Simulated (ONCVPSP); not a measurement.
**An ONCV potential for osmium, from input to tests**

Aim: build the potential from the settings below, then test how well it stands in for the atom: other configurations, scattering, ghost states and the plane-wave cutoff that it needs.

The numbers are computed with ONCVPSP 4.0.1.1 (patched build) (PBEsol, scalar-relativistic, spin-unpolarised reference atom).

## 1. Settings

Typed settings, in words:

- element: osmium (Os, Z = 76)
- type: optimised norm-conserving Vanderbilt (ONCV)
- frozen core: [Xe]
- valence charge: 22
- reference configuration: 4f14 5d6 6s1.75 6p0.25
- partial waves: 6s: rc 2.50 bohr, ncon 4, nbas 9, qcut 2.3 1/bohr, 2 projectors, debl 0.7 Ha; 6p: rc 3.55 bohr, ncon 4, nbas 7, qcut 2.3 1/bohr, 3 projectors, debl 3.3 Ha; 5d: rc 2.60 bohr, ncon 4, nbas 9, qcut 5.3 1/bohr, 2 projectors, debl 2.3 Ha; 4f: rc 1.00 bohr, ncon 4, nbas 8, qcut 19.4 1/bohr, 1 projector
- local potential: polynomial inside 0.65 bohr (lpopt 5, dvloc0 0 Ha)
- core correction: not asked for

The nodes and maxima of the atom's own shells, from an earlier all-electron run, set the scale for the radii.

All-electron outer shells of the reference configuration (PBEsol, scalar-relativistic, ld1.x):

```csv
shell,level (eV),outermost node (bohr),outermost maximum (bohr)
5s,-92.08,0.51,0.91
4f,-52.50,–,0.40
5p,-51.34,0.55,1.03
5d,-6.73,0.60,1.36
6s,-6.52,1.20,2.48
6p,-1.48,1.43,3.47
```

## 2. Generating the potential

The input, Os.dat:

```
# ATOM AND REFERENCE CONFIGURATION
# atsym  z   nc   nv     iexc    psfile
  Os 76.00   11    4  -116133      upf
#
#   n    l    f
    1    0    2.00
    2    0    2.00
    2    1    6.00
    3    0    2.00
    3    1    6.00
    3    2   10.00
    4    0    2.00
    4    1    6.00
    4    2   10.00
    5    0    2.00
    5    1    6.00
    4    3   14.00
    5    2    6.00
    6    0    1.75
    6    1    0.25
#
# PSEUDOPOTENTIAL AND OPTIMIZATION
# lmax
    3
#
#   l,   rc,      ep,       ncon, nbas, qcut
    0    2.50    0.00    4    9    2.30
    1    3.55    0.00    4    7    2.30
    2    2.60    0.00    4    9    5.30
    3    1.00    0.00    4    8   19.40
#
# LOCAL POTENTIAL
# lloc, lpopt,  rc(5),   dvloc0
    4    5    0.65    0.00
#
# VANDERBILT-KLEINMAN-BYLANDER PROJECTORs
# l, nproj, debl
    0    2    0.70
    1    3    3.30
    2    2    2.30
    3    1    1.50
#
# MODEL CORE CHARGE
# icmod, fcfact, rcfact
    0    0.00    0.00
#
# LOG DERIVATIVE ANALYSIS
# epsh1, epsh2, depsh
   -3.00    5.00    0.02
#
# OUTPUT GRID
# rlmax, drl
    6.00    0.01
#
# TEST CONFIGURATIONS
# ncnf
    4
# nvcnf
#   n    l    f
    4
    4    3   14.00
    5    2    6.00
    6    0    2.00
    6    1    0.00
#
    4
    4    3   14.00
    5    2    6.00
    6    0    1.00
    6    1    0.00
#
    4
    4    3   14.00
    5    2    6.00
    6    0    0.00
    6    1    0.00
#
    4
    4    3   14.00
    5    2    6.50
    6    0    1.50
    6    1    0.00
#
```

Launch:

```bash
$ oncvpsp.x < Os.dat > Os.out
```

The output, Os.out (without the consistency checks and plot data):

```text
ONCVPSP  (Optimized Norm-Conservinng Vanderbilt PSeudopotential)
scalar-relativistic version 4.0.1.1, modified

#   n    l    f        energy (Ha)
    1    0    2.00    -2.7141059E+03
    2    0    2.00    -4.7271020E+02
    2    1    6.00    -4.1162229E+02
    3    0    2.00    -1.1001224E+02
    3    1    6.00    -9.2079535E+01
    3    2   10.00    -7.2050099E+01
    4    0    2.00    -2.3217947E+01
    4    1    6.00    -1.7336516E+01
    4    2   10.00    -1.0038986E+01
    5    0    2.00    -3.3837768E+00
    5    1    6.00    -1.8868111E+00
    4    3   14.00    -1.9292425E+00
    5    2    6.00    -2.4734802E-01
    6    0    1.75    -2.3966615E-01
    6    1    0.25    -5.4572497E-02

Reference configufation results
  iterations    30
  all-electron total energy (Ha)   -1.72488628D+04

Begin loop to  construct optimized pseudo wave functions
and semi-local pseudopoentials for all angular momenta

   Wellstate for l =  0  n =  7
     eigenvalue =   0.4603
     asymptotic potential =   0.9603
     half-point radius =  5.2392

Calculating optimized projector #   1

 for l=   0

    Fraction of norm inside rc  0.374713
    Optimizing pswf for qcut=   2.29 a_B^-1,  ecut=   2.63 Ha
    Residual kinetic energy error=  5.29D-03 Ha

    Energy error per electron        Cutoff
         Ha          eV             Ha
         0.01000     0.27211        2.19
         0.00100     0.02721       10.39
         0.00010     0.00272       34.54
         0.00001     0.00027       40.13

Calculating optimized projector #   2

 for l=   0

    Fraction of norm inside rc  0.211545
    Optimizing pswf for qcut=   2.29 a_B^-1,  ecut=   2.63 Ha
    Residual kinetic energy error=  1.33D-02 Ha

    Energy error per electron        Cutoff
         Ha          eV             Ha
         0.01000     0.27211        2.74
         0.00100     0.02721        7.68
         0.00010     0.00272       35.33
         0.00001     0.00027       51.09

   Wellstate for l =  1  n = 10
     eigenvalue =   3.2454
     asymptotic potential =   3.7454
     half-point radius =  6.0558

   Wellstate for l =  1  n = 12
     eigenvalue =   6.5454
     asymptotic potential =   7.0454
     half-point radius =  5.7731

Calculating optimized projector #   1

 for l=   1

    Fraction of norm inside rc  0.341230
    Optimizing pswf for qcut=   2.30 a_B^-1,  ecut=   2.65 Ha
    Residual kinetic energy error=  2.46D-04 Ha

    Energy error per electron        Cutoff
         Ha          eV             Ha
         0.01000     0.27211        0.58
         0.00100     0.02721        1.44
         0.00010     0.00272        4.83
         0.00001     0.00027       10.59

Calculating optimized projector #   2

 for l=   1

    Fraction of norm inside rc  0.170920
    Optimizing pswf for qcut=   2.30 a_B^-1,  ecut=   2.65 Ha
    Residual kinetic energy error=  5.13D-01 Ha

    Energy error per electron        Cutoff
         Ha          eV             Ha
         0.01000     0.27211        7.69
         0.00100     0.02721       15.11
         0.00010     0.00272       17.31
         0.00001     0.00027       23.26

Calculating optimized projector #   3

 for l=   1

    Fraction of norm inside rc  0.140003
    Optimizing pswf for qcut=   2.30 a_B^-1,  ecut=   2.65 Ha
    Residual kinetic energy error=  1.48D+00 Ha

    Energy error per electron        Cutoff
         Ha          eV             Ha
         0.01000     0.27211       13.05
         0.00100     0.02721       21.18
         0.00010     0.00272       23.98
         0.00001     0.00027       31.35

   Wellstate for l =  2  n =  8
     eigenvalue =   2.0527
     asymptotic potential =   2.5527
     half-point radius =  5.4028

Calculating optimized projector #   1

 for l=   2

    Fraction of norm inside rc  0.856033
    Optimizing pswf for qcut=   5.29 a_B^-1,  ecut=  14.01 Ha
    Residual kinetic energy error=  2.04D-05 Ha

    Energy error per electron        Cutoff
         Ha          eV             Ha
         0.01000     0.27211        9.12
         0.00100     0.02721       11.19
         0.00010     0.00272       13.09
         0.00001     0.00027       19.44

Calculating optimized projector #   2

 for l=   2

    Fraction of norm inside rc  0.175580
    Optimizing pswf for qcut=   5.29 a_B^-1,  ecut=  14.01 Ha
    Residual kinetic energy error=  2.11D-04 Ha

    Energy error per electron        Cutoff
         Ha          eV             Ha
         0.01000     0.27211       10.31
         0.00100     0.02721       12.61
         0.00010     0.00272       17.13
         0.00001     0.00027       52.15

Calculating optimized projector #   1

 for l=   3

    Fraction of norm inside rc  0.933208
    Optimizing pswf for qcut=  19.39 a_B^-1,  ecut= 187.90 Ha
    Residual kinetic energy error=  6.20D-07 Ha

    Energy error per electron        Cutoff
         Ha          eV             Ha
         0.01000     0.27211      134.10
         0.00100     0.02721      151.22
         0.00010     0.00272      164.73
         0.00001     0.00027      175.28

Construct Vanderbilt / Kleinmman-Bylander projectors

B matrix Hermiticity error, ll=   0
   1   2    4.0099E-05

  Orthonormal projector coefficients  1.4911E+01  1.1205E+00

B matrix Hermiticity error, ll=   1
   1   2   -5.8642E-05
   1   3   -2.0768E-04
   2   3   -1.4126E-04

  Orthonormal projector coefficients  1.5572E+01  3.0694E+00  5.5891E-01

B matrix Hermiticity error, ll=   2
   1   2    1.6749E-04

  Orthonormal projector coefficients  1.1735E+01 -1.0043E+00

Pseudoatom total energy -245.352243

Diagnostic tests using Vanderbilt-Kleinman-Bylander pseudopotentials
  1 or more projectors used as specified by nproj input data

   l    rcore       rmatch      e in        delta e   norm test  slope test

   0   2.5039116   2.5799358  -0.2396661  -0.0000007   1.0000295   1.0000491
   0   2.5039116   2.5799358   0.4603339   0.0000006   1.0001300   1.0001300

   1   3.5636895   3.6718909  -0.0545725  -0.0000001   0.9999995   1.0000069
   1   3.5636895   3.6718909   3.2454275   0.0000118   1.0000876   1.0000876
   1   3.5636895   3.6718909   6.5454275   0.0000231   1.0000043   1.0000043

   2   2.6109879   2.6902632  -0.2473480  -0.0000009   1.0000607   1.0000648
   2   2.6109879   2.6902632   2.0526520   0.0000376   0.9990632   0.9990632

   3   1.0026006   1.0330417  -1.9292425  -0.0000149   0.9999833   1.0000219

 Testing for bound ghosts
   n   l    E NL Schr. Eq   E Basis Diag.   E Cutoff

       0                      -33.988959     55.36  WARNING - GHOST(-)
       0                       -6.474279     55.36  WARNING - GHOST(-)
   1   0       -0.239667       -0.237881     55.36

       1                      -15.545896     23.71  WARNING - GHOST(-)
   2   1       -0.054573       -0.051988     23.71

   3   2       -0.247349       -0.247252     65.14

   4   3       -1.929257       -1.929131    295.84

 Testing for highly-localized positive-energy ghosts
       l    <radius>/rc     E Basis Diag.   E Cutoff

       1        0.542883        4.759623     23.71  WARNING - GHOST(+)

       2        0.185139        2.018496     65.14  WARNING - GHOST(+)

Test configuration 0

   n   l     f        eae           eps        diff
   1   0  2.0000-2714.10590474
   2   0  2.0000 -472.71020371
   2   1  6.0000 -411.62229325
   3   0  2.0000 -110.01223863
   3   1  6.0000  -92.07953518
   3   2 10.0000  -72.05009917
   4   0  2.0000  -23.21794679
   4   1  6.0000  -17.33651644
   4   2 10.0000  -10.03898574
   5   0  2.0000   -3.38377675
   5   1  6.0000   -1.88681107
   4   3 14.0000   -1.92924250   -1.92925743   -1.49D-05
   5   2  6.0000   -0.24734802   -0.24734894   -9.29D-07
   6   0  1.7500   -0.23966615   -0.23966685   -7.05D-07
   6   1  0.2500   -0.05457250   -0.05457256   -5.79D-08

    Total energies and differences
      AE_ref= -1.72488628D+04  AE_tst= -1.72488628D+04  dif=  0.00D+00
      PS_ref= -2.45352243D+02  PS_tst= -2.45352243D+02  dif=  4.41D-12
      PSP excitation error= -4.41D-12

Test configuration 1

   n   l     f        eae           eps        diff
   1   0  2.0000-2714.08824942
   2   0  2.0000 -472.69284873
   2   1  6.0000 -411.60494081
   3   0  2.0000 -109.99478727
   3   1  6.0000  -92.06208507
   3   2 10.0000  -72.03267607
   4   0  2.0000  -23.20044931
   4   1  6.0000  -17.31902489
   4   2 10.0000  -10.02151131
   5   0  2.0000   -3.36619298
   5   1  6.0000   -1.86913249
   4   3 14.0000   -1.91176550   -1.91205340   -2.88D-04
   5   2  6.0000   -0.23100170   -0.23090804    9.37D-05
   6   0  2.0000   -0.22739592   -0.22744336   -4.74D-05

    Total energies and differences
      AE_ref= -1.72488628D+04  AE_tst= -1.72489087D+04  dif= -4.59D-02
      PS_ref= -2.45352243D+02  PS_tst= -2.45398118D+02  dif= -4.59D-02
      PSP excitation error=  2.00D-05

Test configuration 2

   n   l     f        eae           eps        diff
   1   0  2.0000-2714.38579469
   2   0  2.0000 -472.98815390
   2   1  6.0000 -411.90030764
   3   0  2.0000 -110.29047731
   3   1  6.0000  -92.35777797
   3   2 10.0000  -72.32819008
   4   0  2.0000  -23.49634127
   4   1  6.0000  -17.61488609
   4   2 10.0000  -10.31726651
   5   0  2.0000   -3.66254176
   5   1  6.0000   -2.16648932
   4   3 14.0000   -2.20752233   -2.20272850    4.79D-03
   5   2  6.0000   -0.52123334   -0.52147595   -2.43D-04
   6   0  1.0000   -0.48468018   -0.48457863    1.02D-04

    Total energies and differences
      AE_ref= -1.72488628D+04  AE_tst= -1.72485550D+04  dif=  3.08D-01
      PS_ref= -2.45352243D+02  PS_tst= -2.45044301D+02  dif=  3.08D-01
      PSP excitation error= -1.08D-04

Test configuration 3

psatom: WARNING lschvkbb convergence error n,l,iter=   2   1   4
ea(ii),et,emin,emax -5.888305E-02 -6.477135E-02 -6.477135E-02 -6.477135E-02
run_config: WARNING for fully non-local PS atom, stg. 1
 WARNING no output for configuration 4

Test configuration 4

   n   l     f        eae           eps        diff
   1   0  2.0000-2714.04312509
   2   0  2.0000 -472.64567289
   2   1  6.0000 -411.55782409
   3   0  2.0000 -109.94818637
   3   1  6.0000  -92.01548684
   3   2 10.0000  -71.98587868
   4   0  2.0000  -23.15403447
   4   1  6.0000  -17.27257398
   4   2 10.0000   -9.97495785
   5   0  2.0000   -3.32128569
   5   1  6.0000   -1.82715796
   4   3 14.0000   -1.86533477   -1.85967703    5.66D-03
   5   2  6.5000   -0.20139815   -0.20163864   -2.40D-04
   6   0  1.5000   -0.21380582   -0.21366497    1.41D-04

    Total energies and differences
      AE_ref= -1.72488628D+04  AE_tst= -1.72489065D+04  dif= -4.37D-02
      PS_ref= -2.45352243D+02  PS_tst= -2.45395929D+02  dif= -4.37D-02
      PSP excitation error=  1.76D-05
```

Wall time 8.1 s (1 thread of Neoverse-N1, shared host).

All-electron and pseudo partial waves u(r) = r·R(r), from the program's wave files:

| r (bohr) | 6p AE | 6p PS | 5d AE | 5d PS |
| --- | --- | --- | --- | --- |
| 0.178 | -0.0594 | 0.0024 | 0.0971 | 0.0071 |
| 0.355 | 0.1214 | 0.0098 | -0.3671 | 0.0525 |
| 0.533 | 0.0031 | 0.0227 | -0.1537 | 0.1576 |
| 0.710 | -0.1465 | 0.0412 | 0.2403 | 0.3157 |
| 0.888 | -0.2027 | 0.0654 | 0.5462 | 0.4995 |
| 1.065 | -0.1756 | 0.0945 | 0.7215 | 0.6670 |
| 1.243 | -0.1009 | 0.1276 | 0.7959 | 0.7849 |
| 1.420 | -0.0079 | 0.1635 | 0.8039 | 0.8355 |
| 1.598 | 0.0873 | 0.2017 | 0.7731 | 0.8236 |
| 1.775 | 0.1748 | 0.2415 | 0.7223 | 0.7677 |
| 1.953 | 0.2518 | 0.2828 | 0.6624 | 0.6903 |
| 2.130 | 0.3165 | 0.3246 | 0.6006 | 0.6118 |
| 2.308 | 0.3697 | 0.3659 | 0.5401 | 0.5423 |
| 2.485 | 0.4118 | 0.4042 | 0.4833 | 0.4833 |
| 2.662 | 0.4444 | 0.4377 | 0.4308 | 0.4308 |
| 2.840 | 0.4686 | 0.4645 | 0.3826 | 0.3826 |
| 3.018 | 0.4853 | 0.4836 | 0.3391 | 0.3391 |
| 3.195 | 0.4957 | 0.4953 | 0.3002 | 0.3002 |
| 3.373 | 0.5008 | 0.5008 | 0.2652 | 0.2652 |
| 3.550 | 0.5013 | 0.5013 | 0.2342 | 0.2342 |
| 3.728 | 0.4981 | 0.4981 | 0.2065 | 0.2065 |
| 3.905 | 0.4919 | 0.4919 | 0.1820 | 0.1820 |
| 4.083 | 0.4832 | 0.4832 | 0.1602 | 0.1602 |
| 4.260 | 0.4726 | 0.4726 | 0.1410 | 0.1410 |
| 4.438 | 0.4605 | 0.4605 | 0.1240 | 0.1240 |
| 4.615 | 0.4474 | 0.4474 | 0.1091 | 0.1091 |

## 3. Transferability, from the output's test configurations

1 test gave no usable energy difference (4f14 5d6 6s0 6p0).

Energies count from the reference configuration 4f14 5d6 6s1.75 6p0.25; the error is all-electron less pseudo.

| valence configuration | charge | ΔE all-electron (eV) | error AE − PS (meV) |
| --- | --- | --- | --- |
| 4f14 5d6 6s2 6p0 | 0 | -1.248 | +0.5 |
| 4f14 5d6 6s1 6p0 | +1 | 8.377 | -2.9 |
| 4f14 5d6.5 6s1.5 6p0 | 0 | -1.188 | +0.5 |

## 4. Logarithmic derivatives

Taken from the files of the generation run. The phase is arctan(r·R′/R) of the radial function R, unwrapped, with energies in Ha. A pole is an energy at which the radial function vanishes at the test radius. The pseudo phase is shifted by a multiple of π to meet the all-electron one at the reference energy. Levels narrower than the energy grid can be missing from the poles. The last column is the largest difference on the grid between −0.5 and +0.5 Ha.

| channel | radius (bohr) | reference (Ha) | poles AE | poles PS | window around the reference with phases within 0.05 rad (Ha) | largest difference near zero (rad) |
| --- | --- | --- | --- | --- | --- | --- |
| s | 2.53 | -0.24 | 1.05 | 1.05, 3.76 | below 2.2 | 0.000 |
| p | 3.61 | -0.05 | -1.88, 0.47, 2.71 | 0.46, 2.70, 4.75 | -1.9 to 1.0 | 0.003 |
| d | 2.64 | -0.25 | -0.03, 3.08 | -0.03, 2.00, 3.11 | below 2.0 | 0.001 |
| f | 1.01 | -1.93 | -1.16 | -1.14 | below 1.5 | 0.022 |

Phases (rad) along the scan:

| E (Ha) | f AE | f PS | s AE | s PS |
| --- | --- | --- | --- | --- |
| -2.98 | 0.086 | 0.113 | 1.361 | 1.352 |
| -2.54 | -0.625 | -0.614 | 1.327 | 1.323 |
| -2.10 | -1.140 | -1.139 | 1.283 | 1.280 |
| -1.66 | -1.405 | -1.404 | 1.211 | 1.209 |
| -1.22 | -1.555 | -1.551 | 1.067 | 1.066 |
| -0.78 | -1.654 | -1.646 | 0.649 | 0.648 |
| -0.34 | -1.729 | -1.716 | -0.608 | -0.608 |
| 0.10 | -1.792 | -1.774 | -1.256 | -1.256 |
| 0.54 | -1.850 | -1.824 | -1.456 | -1.456 |
| 0.98 | -1.907 | -1.872 | -1.557 | -1.558 |
| 1.42 | -1.967 | -1.921 | -1.633 | -1.635 |
| 1.86 | -2.033 | -1.971 | -1.712 | -1.723 |
| 2.30 | -2.110 | -2.026 | -1.833 | -1.902 |
| 2.74 | -2.202 | -2.088 | -2.144 | -3.162 |
| 3.18 | -2.317 | -2.159 | -3.471 | -4.481 |
| 3.62 | -2.464 | -2.245 | -4.301 | -4.674 |
| 4.06 | -2.651 | -2.349 | -4.497 | -4.789 |
| 4.50 | -2.883 | -2.476 | -4.582 | -4.958 |
| 4.94 | -3.150 | -2.632 | -4.631 | -5.709 |

## 5. Convergence and ghost test

From the same output: the cutoffs (Ha) at which the residual kinetic energy of the hardest occupied pseudo-wave falls to 1 and 0.1 mHa per electron are 151 Ha and 165 Ha.

The program's own ghost test: GHOST(-) flagged for s at -924.9 eV, s at -176.2 eV, p at -423.0 eV; GHOST(+) flagged for p at 129.5 eV, d at 54.9 eV.

Cutoff (Ha) at which the first wave of each channel reaches a given error (Ha per electron):

| error | s | p | d | f |
| --- | --- | --- | --- | --- |
| 1.0e-02 | 2.2 | 0.6 | 9.1 | 134.1 |
| 3.2e-03 | 3.1 | 0.9 | 10.3 | 143.2 |
| 1.0e-03 | 10.4 | 1.4 | 11.2 | 151.2 |
| 3.2e-04 | 28.0 | 2.5 | 12.1 | 158.4 |
| 1.0e-04 | 34.5 | 4.8 | 13.1 | 164.7 |
| 3.2e-05 | 37.6 | 9.0 | 14.3 | 170.5 |
| 1.0e-05 | 40.1 | 10.6 | 19.4 | 175.3 |

## 6. Summary of results

| quantity | value |
| --- | --- |
| cutoffs for 1 and 0.1 mHa per electron, occupied waves | 151 Ha and 165 Ha |
| bound ghosts | s at -924.89 eV, s at -176.17 eV, p at -423.03 eV |
| GHOST(+) flags | p at 130 eV, d at 55 eV |
| largest test error (AE − PS) | -2.9 meV, for 4f14 5d6 6s1 6p0 (1 test unsolved) |
| largest phase difference near zero energy, channels read | 0.022 rad |

A bound ghost (s, p) makes it unfit for use: electrons can fall into a state that the atom doesn't have. The worst unpolarised test, 4f14 5d6 6s1 6p0, is off by 2.9 meV on 8.4 eV; by total energies transferability rates as very good where solved. Atomic tests can pass in spite of a ghost, since they solve only for the levels asked. Of the tests 1 gave no usable energy difference, which is a warning in itself. By its cutoff, 151 Ha for the looser tolerance, it is very hard. At the looser tolerance the 4f wave is the slowest; 5d needs 11 Ha. Near zero energy the phases of the channels with partial waves agree within 0.022 rad. The program also flags highly localised states, GHOST(+) (p, d). Note that the frozen 5p shell (-51 eV) lies hardly deeper, if at all, than the valence 4f shell (-52 eV). All of this concerns the isolated atom, not yet a solid.
